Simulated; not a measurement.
**LuSe: a line through a two-coordinate scan**

Aim: follow the energy of LuSe (Fm-3m, No. 225; 2 atoms in the cell) along one coordinate, equal normal strain along x and y, with the other held at engineering shear strain xy = −9.3 %.

Computed with an electronic-structure code (DFT PBEsol, scalar-relativistic, plane waves, PAW, unless a step's input says otherwise).

### 1 The starting structure

The structure is cubic, space group Fm-3m (No. 225). Conventional cell: a = 5.552 Å, b = 5.552 Å, c = 5.552 Å, α = 90.00°, β = 90.00°, γ = 90.00°. Lu (site symmetry m-3m) is surrounded by 6 Se at 2.78 Å. Around Se (site symmetry m-3m) lie 6 Lu at 2.78 Å.

Coordinates:

```
Lu Se
1.0
     0.00000    2.77578    2.77578
     2.77578    0.00000    2.77578
     2.77578    2.77578    0.00000
Lu Se
1 1
Direct
  0.50000 0.50000 0.50000
  0.00000 0.00000 0.00000
```

It is the result of an earlier relaxation at this level (volume 21.39 Å³/atom; gap on the mesh: none (metal)).

### 2 What is varied

The energy is mapped over two homogeneous strains (x along [1 0 0], y along [0 1 0], z along [0 0 1] of the conventional cell).

- engineering shear strain xy: 7 values from −14.0 to 14.0 %
- equal normal strain along x and y: 7 values from −4.00 to 4.00 %

Nothing else is relaxed (symmetry fixes all fractional coordinates). Energies count from the relaxed crystal. Points are written as (first, second).

### 3 Point (−9.3 %, −4.00 %)

Contents of input.yaml:

```yaml
crystal:
  lattice:
    - [-0.1294899756, 2.6647454779, 2.7757765395]
    - [2.6647454779, -0.1294899756, 2.7757765395]
    - [2.5352555024, 2.5352555024, 0.0]
  atoms:
    - { symbol: Lu, position: [0.5, 0.5, 0.5] }
    - { symbol: Se, position: [0.0, 0.0, 0.0] }
basis:
  ecutwfc: 420
kpoints:
  mp_grid: { grid: [14, 14, 14] }
hamiltonian:
  xc: pbesol
scf:
  occupations: { method: gaussian, width: 0.15 }
output:
  forces: true
  stress: true
  eigenvalues: true
```

On the command line:

```bash
$ dft run input.yaml --threads 2 --pin off --max-ram 5120MiB --backend cpu --events-out ev --progress --plain --runs-dir out
```

Further runs follow: the other points of the line.

Q: Predict the outcome of this session. Wanted: for each run, equal normal strain along x and y; energy; slope; pressure.

**Answer**, as computed:

| equal normal strain along x and y (%) | step | energy (meV/atom) | slope (meV/atom per %) | pressure (GPa) |
| --- | --- | --- | --- | --- |
| −4.00 | 3 | 77 | −36.6 | 9.9 |
| −2.67 | 4 | 38 | −23.2 | 6.2 |
| −1.33 | 5 | 15 | −11.5 | 3.0 |
| 0.00 | 6 | 7 | −1.5 | 0.3 |
| 1.33 | 7 | 10 | 7.0 | −1.9 |
| 2.67 | 8 | 25 | 14.2 | −3.8 |
| 4.00 | 9 | 48 | 20.1 | −5.4 |

Energies count from the relaxed crystal. Slopes come from the forces and the stress, not from differences of energies.

**Reading.** The lowest point of the line is at 0.00 %, 7 meV/atom from the zero. Energies and slopes round the minimum, fitted together, put the minimum at 0.213 %, with a curvature of about 6.8 meV/atom per %². Divided by the reference volume, that is a stiffness of about 510 GPa for this pattern of strain. The well is lopsided: two grid steps out, the energy rises by 31 meV/atom towards smaller values and 18 meV/atom towards larger ones. The highest point, at −4.00 %, lies 71 meV/atom above the lowest. This is one cut through a surface in two coordinates; the map's lowest point lies off it. These runs have no spin-orbit coupling; with Lu it would split and shift bands. Spin polarisation was off, and a magnetic state may lie lower.

Time and hardware: 9 timed runs behind this (inputs of 2 atoms) needed 6.5 s to 5.2 min of wall time each (median 8.1 s), on 2 threads of Intel Xeon 6975P-C (Granite Rapids). Among them: PBEsol single point (7 runs), 6.5 to 9.5 s each; PBEsol cell relaxation, 11 s. This isn't a like-for-like benchmark. The hosts were shared, and the program was a development build.
